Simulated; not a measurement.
**HF: a trial structure relaxed**

Aim: relax HF from this start, CuAu (L1_0) type (P4/mmm, No. 123), and see where it ends.

Program: an electronic-structure code. Level of theory: DFT PBE, scalar-relativistic, plane waves, PAW. These are calculated values, not measurements.

2 further runs of the same task are left out: 2 set aside as unsound or not needed.

**1. Starting point**

Symmetry: P4/mmm, No. 123, tetragonal system. Conventional cell: a = 2.470 Å, b = 2.470 Å, c = 3.238 Å, α = 90.00°, β = 90.00°, γ = 90.00°. H (site symmetry 4/mmm) has 8 F at 2.38 Å and 4 H at 2.47 Å as nearest neighbours. F (site symmetry 4/mmm) is surrounded by 8 H at 2.38 Å and 4 F at 2.47 Å.

Coordinates:

```xyz
2
Lattice="2.4704 0.0000 0.0000 0.0000 2.4704 0.0000 0.0000 0.0000 3.2380" Properties=species:S:1:pos:R:3 pbc="T T T"
H     1.2352    1.2352    1.6190
F     0.0000    0.0000    0.0000
```

**2. Probe: one point at the start**

input.yaml

```yaml
crystal:
  lattice:
    - [2.4704449027, 0.0, 0.0]
    - [0.0, 2.4704449027, 0.0]
    - [0.0, 0.0, 3.238047426]
  atoms:
    - { symbol: H, position: [0.5, 0.5, 0.5] }
    - { symbol: F, position: [0.0, 0.0, 0.0] }
basis:
  ecutwfc: 420
kpoints:
  mp_grid: { grid: [8, 8, 6] }
hamiltonian:
  xc: pbe
scf:
  occupations: { method: gaussian, width: 0.1 }
  lower_state_search: "off"
output:
  forces: true
  stress: true
  eigenvalues: true
```

Run with:

```
$ dft run input.yaml --threads 1 --pin off --max-ram 2560MiB --backend cpu --events-out ev --progress --plain --runs-dir out
```

The program printed, shortened:

```text
[...]
SCF converged after 6 iterations
Free energy (F): -819.774451 eV
[...]
E sigma→0 (E₀):  -819.772159 eV
Entropy (-TS):   -0.004583 eV (-2.292 meV/atom)
Fermi energy:    -1.462396 eV
[...]
--- Forces (eV/Å), atoms counted from 1 ---
  atom   1  H      0.00000000    -0.00000000    -0.00000000
  atom   2  F     -0.00000000     0.00000000     0.00000000
[...]
--- Stress (GPa, compression-positive) ---
       -3.851743       0.000000       0.000000
        0.000000      -3.851743       0.000000
        0.000000       0.000000     -35.158916
  P = ⅓ Tr σ = -14.2875 GPa (-142.875 kbar)
--- Band table (eV; the first three rows and the last of 60) ---
  k-point 0: bands = ["-22.3556", "-3.6266", "-3.5434", "-1.7881", "-1.7881", "15.5071", "16.4335", "17.8885"]
[...]
```

Wall time 0.84 s (1 thread of Arm Neoverse V1, shared host); peak memory 0.24 GiB.

From the probe: pressure -14.3 GPa, largest force 0.00 eV/Å, gap on this mesh none (metal). With stress or forces this large, a rough relaxation on a coarse mesh goes ahead of the careful one.

**3. Rough relaxation on the coarse mesh**

input.yaml: that of step 2 with these lines changed.

```diff
@@ -21 +21,6 @@
   eigenvalues: true
+relax:
+  adjacent_minimum: "off"
+  f_tol: 0.04
+  max_steps: 70
+  cell: { stress_tol: 0.4 }
```

Run with:

```
$ dft run input.yaml --threads 1 --pin off --max-ram 2560MiB --backend cpu --events-out ev --progress --plain --runs-dir out
```

The program printed:

```text
Warning: RAYON_NUM_THREADS=1 ignored (pool sized by the plan → 1); use --threads N
Engine: dft, aarch64-unknown-linux-gnu
Pseudopotentials: kind: paw
Pseudopotential: H, paw, valence charge 1, recommended cutoff 420 eV (normal), H.paw
Pseudopotential: F, paw, valence charge 7, recommended cutoff 420 eV (normal), F.paw
Functional definition: PBE
  parameter kappa = 0.804
  parameter beta = 0.06672455060314922
  exchange = pbe_x(kappa = kappa, mu = beta*pi^2/3)
  correlation = pbe_c(beta = beta)
Crystal: 2 atoms, lattice volume = 19.762 Å³
Basis set: ecut = 420 eV, 379 PW (Γ), exchange–correlation on 36×36×48 points (8 copies of the dense FFT grid, shifted against one another)
Bands: 8, of which v1, the nominal top of the filled ones, is band 4 counted from 1 (3 counted from 0)
Symmetry: 16 space group operations
Space group: P4/mmm (ITA 123), of the structure as read, at distance tolerance 2.7e-5 Å
k-points: 60 of 384
Non-local potential: H, projectors of the file, l = 0: 2, l = 1: 1
Non-local potential: F, projectors of the file, l = 0: 2, l = 1: 2, l = 2: 1
PAW form: soft (Blöchl's): semilocal exchange-correlation on the pseudo side does not see the compensation charge
PAW one-centre angular grid: H, 110 points (default); XC on 64 Gauss nodes
PAW one-centre angular grid: F, 110 points (default); XC on 64 Gauss nodes
Initial density: superposition of atomic densities (neutral atoms: chi_scale 0, normalization atom), corrected by the library's trained network
Initial wavefunctions: pseudopotential atomic-orbital guess
Functional: x = pbe(κ = 0.804, μ = 0.2195149727645171), c = pbe(β = 0.06672455060314922)
SCF iter   1: F=—  HF=-819.794790 eV  |F-HF|=—  |Δ(HF+E_count)|=         —  Δρ=2.92e-2  dr2=1.28e-1  ethr=1.77e-3  ⟨swp⟩=4.4  Hψ=2947  notcnv=0
preconditioner: auto → none  [insulator: Δε(μ)=0.287 eV  Ē_g=19.302 eV  σ=0.100 eV  W_gap=0.64  n_scr=2 (ndim 8)  ℏωp=23.6 eV  f_vac=0.000  D(μ)=0.73/eV (n_scr^D=6)  ε∞_Penn≈2.5]
SCF iter   2: F=—  HF=-819.776409 eV  |F-HF|=—  |Δ(HF+E_count)|=   1.84e-2  Δρ=1.24e-2  dr2=2.31e-2  ethr=1.59e-3  ⟨swp⟩=1.1  Hψ=963  notcnv=0
SCF iter   3: F=—  HF=-819.774463 eV  |F-HF|=—  |Δ(HF+E_count)|=   1.95e-3  Δρ=1.05e-3  dr2=1.51e-4  ethr=2.89e-4  ⟨swp⟩=1.4  Hψ=517  notcnv=0
SCF iter   4: F=—  HF=-819.774685 eV  |F-HF|=—  |Δ(HF+E_count)|=   2.22e-4  Δρ=4.20e-4  dr2=2.13e-5  ethr=1.88e-6  ⟨swp⟩=2.0  Hψ=569  notcnv=0
SCF iter   5: F=—  HF=-819.774450 eV  |F-HF|=—  |Δ(HF+E_count)|=   2.35e-4  Δρ=1.30e-4  dr2=2.65e-6  ethr=2.66e-7  ⟨swp⟩=2.2  Hψ=582  notcnv=0
SCF iter   6: F=-819.774451 eV  HF=-819.774451 eV  |F-HF|=9.05e-9  |Δ(HF+E_count)|=   6.57e-7  Δρ=6.64e-6  dr2=4.38e-9  ethr=1.25e-9  ⟨swp⟩=3.3  Hψ=1858  notcnv=0
SCF 1 converged in 6 iterations: F = -819.774451 eV  dr2 = 4.38e-9
relax step   1: F+E_penalty+E_count = -819.77445069 eV  Δ(F+E_penalty+E_count) = +0.000e0 eV  max|allowed force component| = 3.698e-31 eV/Å  Δτ_max = 0.0000 Å  P = -14.287 GPa  Ω = 19.762 Å³  (6 SCF iters, dr2 threshold 1.00e-7 eV, accepted)
Crystal: 2 atoms, lattice volume = 18.631 Å³
Basis set: ecut = 420 eV, 355 PW (Γ), exchange–correlation on 36×36×48 points (8 copies of the dense FFT grid, shifted against one another)
Initial density: handed on by an earlier stage of this run
Initial wavefunctions: those handed on with the density
iter 1 solved again at ethr=3.97e-4 eV; its pass at ethr=3.10e-3 eV (dr2=3.17e-2 eV) is discarded
SCF iter   1: F=—  HF=-819.999293 eV  |F-HF|=—  |Δ(HF+E_count)|=         —  Δρ=1.32e-2  dr2=3.17e-2  ethr=3.97e-4  ⟨swp⟩=1.0  Hψ=4269  notcnv=0
preconditioner: auto → none  [insulator: Δε(μ)=0.344 eV  Ē_g=19.728 eV  σ=0.100 eV  W_gap=0.63  n_scr=2 (ndim 8)  ℏωp=24.3 eV  f_vac=0.000  D(μ)=0.75/eV (n_scr^D=6)  ε∞_Penn≈2.5]
SCF iter   2: F=—  HF=-819.994870 eV  |F-HF|=—  |Δ(HF+E_count)|=   4.42e-3  Δρ=6.00e-3  dr2=7.01e-3  ethr=3.97e-4  ⟨swp⟩=1.0  Hψ=480  notcnv=0
SCF iter   3: F=—  HF=-819.993788 eV  |F-HF|=—  |Δ(HF+E_count)|=   1.08e-3  Δρ=9.17e-4  dr2=1.17e-4  ethr=8.76e-5  ⟨swp⟩=1.0  Hψ=480  notcnv=0
SCF iter   4: F=—  HF=-819.993604 eV  |F-HF|=—  |Δ(HF+E_count)|=   1.84e-4  Δρ=1.23e-4  dr2=1.29e-6  ethr=1.46e-6  ⟨swp⟩=1.9  Hψ=601  notcnv=0
iter 5 did not close the SCF: its close was put off for the readings that it lacked (scf_convergence_deferred on its scf_iter line)
SCF iter   5: F=-819.993608 eV  HF=-819.993608 eV  |F-HF|=2.22e-8  |Δ(HF+E_count)|=   4.16e-6  Δρ=1.75e-5  dr2=4.30e-8  ethr=1.61e-8  ⟨swp⟩=2.2  Hψ=682  notcnv=0
SCF iter   6: F=-819.993608 eV  HF=-819.993608 eV  |F-HF|=5.04e-10  |Δ(HF+E_count)|=   1.18e-9  Δρ=1.80e-6  dr2=6.96e-10  ethr=5.38e-10  ⟨swp⟩=2.1  Hψ=1455  notcnv=0
SCF 2 converged in 6 iterations: F = -819.993608 eV  dr2 = 6.96e-10
relax step   2: F+E_penalty+E_count = -819.99360838 eV  Δ(F+E_penalty+E_count) = -2.192e-1 eV  max|allowed force component| = 1.726e-31 eV/Å  Δτ_max = 0.0000 Å  P = -14.517 GPa  Ω = 18.631 Å³  energy of the carried Pulay correction = +4.506e-3 eV  (6 SCF iters, dr2 threshold 2.00e-7 eV, accepted)
Crystal: 2 atoms, lattice volume = 17.457 Å³
Basis set: ecut = 420 eV, 345 PW (Γ), exchange–correlation on 36×36×48 points (8 copies of the dense FFT grid, shifted against one another)
iter 1 solved again at ethr=3.88e-4 eV; its pass at ethr=3.10e-3 eV (dr2=3.11e-2 eV) is discarded
SCF iter   1: F=—  HF=-820.216030 eV  |F-HF|=—  |Δ(HF+E_count)|=         —  Δρ=1.36e-2  dr2=3.06e-2  ethr=3.88e-4  ⟨swp⟩=1.0  Hψ=4246  notcnv=0
preconditioner: auto → none  [insulator: Δε(μ)=0.126 eV  Ē_g=20.288 eV  σ=0.100 eV  W_gap=0.63  n_scr=2 (ndim 8)  ℏωp=25.1 eV  f_vac=0.000  D(μ)=0.33/eV (n_scr^D=0)  ε∞_Penn≈2.5]
SCF iter   2: F=—  HF=-820.211411 eV  |F-HF|=—  |Δ(HF+E_count)|=   4.62e-3  Δρ=5.85e-3  dr2=6.23e-3  ethr=3.82e-4  ⟨swp⟩=1.1  Hψ=485  notcnv=0
SCF iter   3: F=—  HF=-820.210415 eV  |F-HF|=—  |Δ(HF+E_count)|=   9.95e-4  Δρ=9.45e-4  dr2=1.20e-4  ethr=7.79e-5  ⟨swp⟩=1.0  Hψ=480  notcnv=0
SCF iter   4: F=—  HF=-820.210243 eV  |F-HF|=—  |Δ(HF+E_count)|=   1.72e-4  Δρ=1.25e-4  dr2=1.06e-6  ethr=1.49e-6  ⟨swp⟩=1.8  Hψ=596  notcnv=0
iter 5 did not close the SCF: its close was put off for the readings that it lacked (scf_convergence_deferred on its scf_iter line)
SCF iter   5: F=-820.210247 eV  HF=-820.210248 eV  |F-HF|=1.15e-8  |Δ(HF+E_count)|=   4.58e-6  Δρ=1.31e-5  dr2=2.00e-8  ethr=1.32e-8  ⟨swp⟩=2.3  Hψ=696  notcnv=0
SCF iter   6: F=-820.210248 eV  HF=-820.210248 eV  |F-HF|=2.05e-10  |Δ(HF+E_count)|=  1.59e-10  Δρ=1.39e-6  dr2=3.30e-10  ethr=2.50e-10  ⟨swp⟩=1.9  Hψ=1480  notcnv=0
SCF 3 converged in 6 iterations: F = -820.210248 eV  dr2 = 3.30e-10
relax step   3: F+E_penalty+E_count = -820.21024750 eV  Δ(F+E_penalty+E_count) = -2.166e-1 eV  max|allowed force component| = 1.387e-32 eV/Å  Δτ_max = 0.0000 Å  P = -14.553 GPa  Ω = 17.457 Å³  energy of the carried Pulay correction = +9.557e-3 eV  (6 SCF iters, dr2 threshold 2.00e-7 eV, accepted)
[... from here on, the SCF cycles and remarks between the steps are left out ...]
relax step   4: F+E_penalty+E_count = -820.41727536 eV  Δ(F+E_penalty+E_count) = -2.070e-1 eV  max|allowed force component| = 9.861e-32 eV/Å  Δτ_max = 0.0000 Å  P = -14.345 GPa  Ω = 16.375 Å³  energy of the carried Pulay correction = +1.449e-2 eV  (6 SCF iters, dr2 threshold 2.00e-7 eV, accepted)
relax step   5: F+E_penalty+E_count = -820.60158108 eV  Δ(F+E_penalty+E_count) = -1.843e-1 eV  max|allowed force component| = 7.704e-33 eV/Å  Δτ_max = 0.0000 Å  P = -12.525 GPa  Ω = 15.111 Å³  energy of the carried Pulay correction = +2.081e-2 eV  (6 SCF iters, dr2 threshold 2.00e-7 eV, accepted)
relax step   6: F+E_penalty+E_count = -820.75035271 eV  Δ(F+E_penalty+E_count) = -1.488e-1 eV  max|allowed force component| = 1.479e-31 eV/Å  Δτ_max = 0.0000 Å  P = -5.424 GPa  Ω = 13.314 Å³  energy of the carried Pulay correction = +3.099e-2 eV  (6 SCF iters, dr2 threshold 2.00e-7 eV, accepted)
relax step   7: F+E_penalty+E_count = -820.78682492 eV  Δ(F+E_penalty+E_count) = -3.647e-2 eV  max|allowed force component| = 3.081e-32 eV/Å  Δτ_max = 0.0000 Å  P = +0.872 GPa  Ω = 12.410 Å³  energy of the carried Pulay correction = +3.643e-2 eV  (6 SCF iters, dr2 threshold 2.00e-7 eV, accepted)
relax step   8: F+E_penalty+E_count = -820.78654990 eV  Δ(F+E_penalty+E_count) = +2.750e-4 eV  max|allowed force component| = 1.233e-32 eV/Å  Δτ_max = 0.0000 Å  P = +0.013 GPa  Ω = 12.509 Å³  energy of the carried Pulay correction = +3.577e-2 eV  (6 SCF iters, dr2 threshold 2.00e-7 eV, accepted)
relax step   9: F+E_penalty+E_count = -820.78048945 eV  Δ(F+E_penalty+E_count) = +6.060e-3 eV  max|allowed force component| = 1.541e-32 eV/Å  Δτ_max = 0.0000 Å  P = -1.044 GPa  Ω = 12.509 Å³  stress off target by 1.05e0 GPa  SCF on the basis re-selected at this cell (its energy is not comparable with the rows above)  (6 SCF iters)
relax step  10: F+E_penalty+E_count = -820.78165821 eV  Δ(F+E_penalty+E_count) = -1.169e-3 eV  max|allowed force component| = 3.698e-32 eV/Å  Δτ_max = 0.0000 Å  P = +0.158 GPa  Ω = 12.383 Å³  energy of the carried Pulay correction = +8.175e-4 eV  (6 SCF iters, dr2 threshold 2.00e-7 eV, accepted)
iter 1 solved again at ethr=1.49e-6 eV; its pass at ethr=3.10e-3 eV (dr2=1.19e-4 eV) is discarded
SCF iter   1: F=—  HF=-820.781348 eV  |F-HF|=—  |Δ(HF+E_count)|=         —  Δρ=1.07e-4  dr2=1.97e-7  ethr=1.49e-6  ⟨swp⟩=2.2  Hψ=4067  notcnv=0
eigensolver tolerance schedule: the retry pair's looser diagonalisation over-reported the residual by 601.76 of it (diagonalisation noise at 0.41 of the residual, at the tolerance the schedule requests for it); recorded, not acted on — ethr = c·dr2/N_el stays at c = 1.0e-1
preconditioner: auto → none  [insulator: Δε(μ)=0.945 eV  Ē_g=23.683 eV  σ=0.100 eV  W_gap=0.81  n_scr=0 (ndim 8)  ℏωp=29.8 eV  f_vac=0.000  D(μ)=0.13/eV (n_scr^D=0)  ε∞_Penn≈2.6]
SCF iter   2: F=—  HF=-820.780976 eV  |F-HF|=—  |Δ(HF+E_count)|=   3.73e-4  Δρ=5.66e-5  dr2=5.19e-8  ethr=2.47e-9  ⟨swp⟩=2.0  Hψ=721  notcnv=0
SCF iter   3: F=—  HF=-820.780976 eV  |F-HF|=—  |Δ(HF+E_count)|=   1.28e-7  Δρ=1.25e-5  dr2=9.91e-9  ethr=6.49e-10  ⟨swp⟩=2.0  Hψ=721  notcnv=0
iter 4 did not close the SCF: its close was put off for the readings that it lacked (scf_convergence_deferred on its scf_iter line)
SCF iter   4: F=-820.780976 eV  HF=-820.780976 eV  |F-HF|=2.97e-10  |Δ(HF+E_count)|=  3.26e-10  Δρ=3.04e-6  dr2=4.32e-10  ethr=1.24e-10  ⟨swp⟩=2.0  Hψ=642  notcnv=0
iter 5 did not close the SCF: its close was put off for the readings that it lacked (scf_convergence_deferred on its scf_iter line)
SCF iter   5: F=-820.780976 eV  HF=-820.780976 eV  |F-HF|=3.90e-11  |Δ(HF+E_count)|=  4.16e-10  Δρ=5.09e-7  dr2=9.20e-12  ethr=5.39e-12  ⟨swp⟩=2.0  Hψ=687  notcnv=0
SCF iter   6: F=-820.780976 eV  HF=-820.780976 eV  |F-HF|=2.27e-13  |Δ(HF+E_count)|=  4.18e-11  Δρ=3.00e-8  dr2=4.50e-14  ethr=1.00e-12  ⟨swp⟩=1.9  Hψ=1410  notcnv=0
SCF 11 converged in 6 iterations: F = -820.780976 eV  dr2 = 4.50e-14
relax step  11: F+E_penalty+E_count = -820.78097573 eV  Δ(F+E_penalty+E_count) = +6.825e-4 eV  max|allowed force component| = 2.465e-32 eV/Å  Δτ_max = 0.0000 Å  P = +0.040 GPa  Ω = 12.383 Å³  stress off target by 4.24e-2 GPa  SCF on the basis re-selected at this cell (its energy is not comparable with the rows above)  (6 SCF iters)
basis re-selected at this cell: Δ(F+E_penalty+E_count) = +6.825e-4 eV, ΔP = -0.117 GPa vs the last step (what re-selecting the basis moved, of the pressure what is left beyond the Pulay correction that the steps carried, after the strain that the cell walked since its last selection, with what the two solves' SCF thresholds leave and, on support functions, any second-order correction that the steps lacked; it is no measure of the basis error at this ecutwfc). This SCF's stress stands 4.24e-2 GPa from its target on what of the cell is left free (relax.cell.stress_tol is 4.00e-1 GPa) and its largest allowed force component is 2.47e-32 eV/Å (relax.f_tol is 4.00e-2 eV/Å): within both
SCF converged after 6 iterations
Free energy (F): -820.780976 eV
Harris-Foulkes:  -820.780976 eV  (|F-HF|=2.27e-13)
Internal energy: -820.780317 eV  (E = F + TS)
E sigma→0 (E₀):  -820.780646 eV
Entropy (-TS):   -0.000659 eV (-0.329 meV/atom)
Fermi energy:    2.359896 eV
--- Per-component energies (eV) ---
  E_band       = -40.270354
  E_kinetic    = 213.647063
  E_local      = -539.865411  (includes V_loc(G=0)·N_el)
  E_nonlocal   = 74.414904
  E_hartree    = 194.047490
  E_xc         = -86.461209
  E_vxc        = -111.000708  (∫ρ·V_xc dr)
  E_paw        = -200.139709  (= ΣΔE_a)
  E_vpaw       = -65.562866  (= ΣTr[D̂ρ^β])
  E_aug_tail   = 0.001687  (compensation charges beyond the density's cutoff)
  E_ewald      = -476.425132
  E_smearing   = -0.000659  (= −TS)
  E_closure    = 0.000000  (closes the sum)
  Σ components = -820.780976   (vs F -820.780976, Δ=0.00e0)
--- Forces (eV/Å), atoms counted from 1 ---
  atom   1  H      0.00000000    -0.00000000     0.00000000
  atom   2  F      0.00000000     0.00000000     0.00000000
  max |Σ_I F_I| component: 2.47e-32 eV/Å
--- Stress (GPa, compression-positive) ---
        0.042375      -0.000000       0.000000
       -0.000000       0.042375       0.000000
        0.000000       0.000000       0.035797
  P = ⅓ Tr σ = 0.0402 GPa (0.402 kbar)
--- Band table (eV; the first three rows and the last of 60) ---
  k-point 0: bands = ["-20.3401", "1.4349", "1.4408", "1.4408", "1.4970", "25.0717", "25.0882", "29.5983"]
  k-point 1: bands = ["-20.0612", "-1.2765", "1.5582", "1.5582", "3.7869", "22.4312", "25.8500", "28.8983"]
  k-point 2: bands = ["-19.4388", "-3.8123", "1.8005", "1.8005", "5.8154", "18.1245", "28.1020", "30.4267"]
  k-point 59: bands = ["-17.4064", "-0.7537", "-0.7537", "-0.7478", "6.0596", "17.6195", "17.6195", "17.6205"]
--- Relaxed structure (9 steps of the walk, 9 accepted, 2 SCFs on fresh bases) ---
  F+E_penalty+E_count = -820.78097573 eV   max|allowed force component| = 2.465e-32 eV/Å   (the final SCF, on the basis selected at the relaxed cell)
  cell:  # Å, volume = 12.3834 Å³
    - [2.3131102103024346, -6.104416278445739e-34, 1.6278494616257576e-33]
    - [-2.584752838621169e-34, 2.3131102103024346, -1.8038275129100924e-33]
    - [1.672321700079439e-33, -2.3643024901073042e-33, 2.3144402386563754]
  atoms:
    - { symbol: H, position: [0.5, 0.5, 0.5] }
    - { symbol: F, position: [2.2915632675608006e-35, 1.7114399420188304e-34, 2.673865605383372e-35] }
```

Run time: 9.9 s. Hardware: 1 thread of Arm Neoverse V1, shared host; peak memory 0.26 GiB.

Relaxation path:

| step | energy from step 1 (eV/cell) | largest force component (eV/Å) | pressure (GPa) | volume (Å³) |
| --- | --- | --- | --- | --- |
| 1 | 0.0000 | 0.0000 | -14.29 | 19.76 |
| 2 | -0.2192 | 0.0000 | -14.52 | 18.63 |
| 3 | -0.4358 | 0.0000 | -14.55 | 17.46 |
| 4 | -0.6428 | 0.0000 | -14.35 | 16.37 |
| 5 | -0.8271 | 0.0000 | -12.52 | 15.11 |
| 6 | -0.9759 | 0.0000 | -5.42 | 13.31 |
| 7 | -1.0124 | 0.0000 | 0.87 | 12.41 |
| 8 | -1.0121 | 0.0000 | 0.01 | 12.51 |
| 9 | -1.0060 | 0.0000 | -1.04 | 12.51 |
| 10 | -1.0072 | 0.0000 | 0.16 | 12.38 |
| 11 | -1.0065 | 0.0000 | 0.04 | 12.38 |

Step 1 is the start. Steps 9, 11 each repeat the geometry before them on a plane-wave basis chosen anew, so the energy can jump there without any move.

|  | before | after | change |
| --- | --- | --- | --- |
| a (Å) | 2.470 | 2.313 | -6.4 % |
| b (Å) | 2.470 | 2.313 | -6.4 % |
| c (Å) | 3.238 | 2.314 | -28.5 % |
| volume (Å³/atom) | 9.88 | 6.19 | -37.3 % |
| shortest distance (Å) | 2.382 | 2.004 | -15.9 % |
| space group (0.01 Å) | P4/mmm | Pm-3m | changed |

The run keeps the 16 symmetry operations of the start, so it could not have lowered the symmetry.

(Part 1 of 3 ends here.)
